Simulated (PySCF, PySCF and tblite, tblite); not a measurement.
# C₃H₁₀BNSi: a path driven as a shift of bonds, and NMR exchange, part 2 of 2

PySCF and tblite. Atoms count from 0.

## 11. Shieldings, end: PBE0/pcSseg-1 in cyclohexane

What the job is given:

```
{"job": {"kind": "nmr", "xc": "PBE0", "basis": "pcSseg-1", "solvent": "cyclohexane", "pop": false}, "charge": 0, "multiplicity": 1}
C     -1.336566    -0.218567    -0.125784
C     -1.150543     0.551292     1.126523
C     -1.535001     0.149666     2.325885
Si     0.331520    -1.007668    -0.690638
B      1.730386     0.346658    -0.942019
N      2.183949     0.657709    -2.208298
H     -2.080716    -1.000428     0.019481
H     -1.696556     0.442868    -0.915741
H     -0.626864     1.493881     1.018123
H     -2.053241    -0.785027     2.466109
H     -1.353230     0.732500     3.213082
H      0.614969    -2.059767     0.305956
H     -0.033734    -1.761988    -1.915898
H      2.227154     0.944006    -0.056880
H      2.893192     1.347122    -2.403277
H      1.845523     0.216621    -3.048616
```

Standard output:

```text
coarse grid: 13232 points
cycle   1  E = -488.9502295632  dE =  4.170e-01  |g| = 4.474e-01  |ddm| = 3.427e+00
cycle   2  E = -488.9460970934  dE =  4.132e-03  |g| = 4.832e-01  |ddm| = 7.585e-01
cycle   3  E = -489.0027147362  dE = -5.662e-02  |g| = 6.226e-02  |ddm| = 3.958e-01
cycle   4  E = -489.0034945392  dE = -7.798e-04  |g| = 2.727e-02  |ddm| = 5.769e-02
cycle   5  E = -489.0036651763  dE = -1.706e-04  |g| = 5.268e-03  |ddm| = 2.101e-02
cycle   6  E = -489.0036719544  dE = -6.778e-06  |g| = 1.462e-03  |ddm| = 6.104e-03
final grid: 121472 points
cycle   7  E = -489.0345607841  dE = -3.072e-05  |g| = 8.019e-03  |ddm| = 2.397e-02
cycle   8  E = -489.0345530885  dE =  7.696e-06  |g| = 9.956e-03  |ddm| = 1.367e-02
cycle   9  E = -489.0345767562  dE = -2.367e-05  |g| = 1.066e-03  |ddm| = 7.335e-03
cycle  10  E = -489.0345770268  dE = -2.705e-07  |g| = 2.193e-04  |ddm| = 8.547e-04
cycle  11  E = -489.0345770372  dE = -1.040e-08  |g| = 6.316e-05  |ddm| = 2.033e-04
cycle  12  E = -489.0345770381  dE = -9.561e-10  |g| = 2.207e-05  |ddm| = 7.439e-05
converged SCF energy = -489.0345770381

GIAO shielding tensors (ppm)
atom      isotropic    diamagn.    paramagn.     s11        s22        s33       span
  0 C      163.407     252.509     -89.102    146.884    155.171    188.165     41.282
  1 C       39.308     257.527    -218.219    -85.471     42.578    160.818    246.289
  2 C       69.916     253.489    -183.573    -40.571     93.490    156.830    197.401
  3 Si     416.220     881.909    -465.689    395.038    399.667    453.956     58.919
  4 B       56.660     200.857    -144.198      6.318     32.482    131.179    124.860
  5 N      121.949     314.704    -192.755     -3.190    150.971    218.065    221.255
  6 H       29.639      31.997      -2.359     25.944     28.577     34.396      8.452
  7 H       29.998      31.815      -1.817     26.574     28.257     35.163      8.590
  8 H       25.385      33.239      -7.854     23.191     24.288     28.674      5.482
  9 H       26.363      31.186      -4.823     23.042     25.692     30.354      7.312
 10 H       26.589      29.804      -3.214     23.545     25.594     30.629      7.084
 11 H       28.044      30.181      -2.137     25.044     26.688     32.400      7.356
 12 H       27.974      30.741      -2.767     24.928     26.138     32.857      7.929
 13 H       26.065      32.088      -6.023     23.693     26.028     28.475      4.782
 14 H       25.921      27.948      -2.027     21.863     22.783     33.116     11.252
 15 H       26.277      30.416      -4.139     22.063     24.991     31.776      9.713
```

It took 28 s on 1 thread of Arm Neoverse N1, shared host; peak memory 0.86 GiB.

This run: HOMO -6.83 eV, LUMO -0.59 eV; dipole 3.21 D.

## 12. The path in numbers

What the job is given:

```
{"job": {"smiles": "C=CC[SiH2]BN", "charge": 0, "mult": 1, "motion": "shift", "what": "1,3-shift of an allyl silane or germane", "atoms": [3, 2, 0], "drives": [{"terms": [["d", [3, 2], 1], ["d", [3, 0], -1]], "neg": true, "n": 14}], "study": "path", "level": {"kind": "nmr", "xc": "PBE0", "basis": "pcSseg-1", "solvent": "cyclohexane"}, "fields": [270, 500, 700], "first": 2, "seed": 915, "refine": {"xc": "B3LYP", "basis": "def2-SVP"}, "kind": "path"}, "charge": 0, "multiplicity": 1}
C     -2.470903     0.419017    -0.447653
C     -1.364129     0.640638     0.241314
C     -0.736007    -0.322999     1.174444
Si     0.813929    -1.134194     0.356029
B      2.028994     0.249107    -0.325883
N      1.977360     0.612917    -1.656302
H     -3.024206    -0.499820    -0.341118
H     -2.874134     1.141698    -1.137240
H     -0.827520     1.573825     0.109343
H     -1.449524    -1.094158     1.460385
H     -0.417174     0.192906     2.080843
H      1.339136    -2.048967     1.391181
H      0.253768    -2.036457    -0.676609
H      2.807823     0.831752     0.338523
H      2.550954     1.329586    -2.073065
H      1.351873     0.194025    -2.326184
```

Standard output:

```text
stationary points (kcal/mol above the start)
  n  kind          group   xTB      DFT    lowest mode
  0  minimum      C1       0.00     0.00      14.0
  1  saddle       C1      36.42    53.20    -385.9
  2  minimum      C1       0.35     0.27      24.0

GFN2-xTB energies: T/K, barrier G, reaction G (kcal/mol), k forward, k back (1/s)
 150.00    35.89     0.44   1.62e-40   7.09e-40
 200.00    36.09     0.47   1.54e-27      5e-27
 250.00    36.29     0.49   9.79e-20   2.65e-19
 298.15    36.49     0.52    1.1e-14   2.66e-14
 350.00    36.71     0.55   8.68e-11   1.91e-10
 400.00    36.93     0.57   5.57e-08   1.15e-07
 500.00    37.35     0.63   0.000491   0.000922

PBE0/pcSseg-1 + D3(BJ), IEF-PCM cyclohexane energies: T/K, barrier G, reaction G (kcal/mol), k forward, k back (1/s)
 150.00    52.67     0.36   5.72e-65    1.9e-64
 200.00    52.87     0.39   7.06e-46   1.86e-45
 250.00    53.07     0.41   2.09e-34   4.79e-34
 298.15    53.28     0.44   5.52e-27   1.16e-26
 350.00    53.50     0.47   2.88e-21   5.62e-21
 400.00    53.71     0.49   3.77e-17      7e-17
 500.00    54.14     0.54   2.27e-11   3.92e-11
```

Barriers by level (kcal/mol; entropies in cal/(mol K)). Zero-point and thermal terms come from xTB in every row. ΔG‡ leaves symmetry out; the rate counts one path; effective ΔG‡, where given, is the barrier that would give that rate by Eyring's equation alone:

```csv
level,ΔE‡,with zero-point,ΔH‡,ΔS‡,ΔG‡ (298 K),ΔE of reaction,k at 298 K (1/s),effective ΔG‡
GFN2-xTB,36.42,35.44,34.91,-5.3,36.49,0.35,1.1e-14,36.49
"PBE0/pcSseg-1 + D3(BJ), IEF-PCM cyclohexane",53.20,52.22,51.69,-5.3,53.28,0.27,5.5e-27,53.28
```

Sites that the driver pairs across this motion, and where their lines would merge (no couplings; faster rotations or exchange between molecules can average them sooner):

```
 nucleus        sites: shielding (ppm)  proton frequency (MHz)  spread (Hz)  coalescence (K)  lines at 298 K
$^{13}$C     C2: 165.4; C2 (end): 69.9                     700        16808        above 800               –
$^{13}$C     C0: 70.5; C0 (end): 163.4                     700        16355        above 800               –
 $^{1}$H    H9: 29.73; H9 (end): 26.36                     700         2359        above 800               –
 $^{1}$H    H7: 26.65; H7 (end): 30.00                     700         2342        above 800               –
 $^{1}$H  H10: 29.93; H10 (end): 26.59                     700         2335        above 800               –
 $^{1}$H    H6: 26.47; H6 (end): 29.64                     700         2216        above 800               –
 $^{1}$H  H11: 27.69; H11 (end): 28.04                     700          249        above 800               –
 $^{1}$H  H12: 28.32; H12 (end): 27.97                     700          239        above 800               –
```

Rows that set an atom against itself at the end compare its shielding in the two forms.

## 13. What came out

This closing draws on all 2 parts.

```
                                             quantity                               value
barrier (PBE0/pcSseg-1 + D3(BJ), IEF-PCM cyclohexane)  ΔE‡ 53.2, ΔG‡(298 K) 53.3 kcal/mol
                                   barrier (GFN2-xTB)                   ΔE‡ 36.4 kcal/mol
                                        rate at 298 K                         5.5e-27 s⁻¹
                                      end of the path         0.3 kcal/mol from the start
              stages that failed or stayed incomplete                                   2
```

**Reading.** The barrier is 53.2 kcal/mol at the DFT level (xTB: 36.4); with thermal terms and the count of paths the DFT value gives a rate of 5.5e-27 s⁻¹ at 298 K. An error of 1.4 kcal/mol changes that rate tenfold. It was not proven that each saddle links the two ends. The DFT refinement failed, so xTB geometries stand.
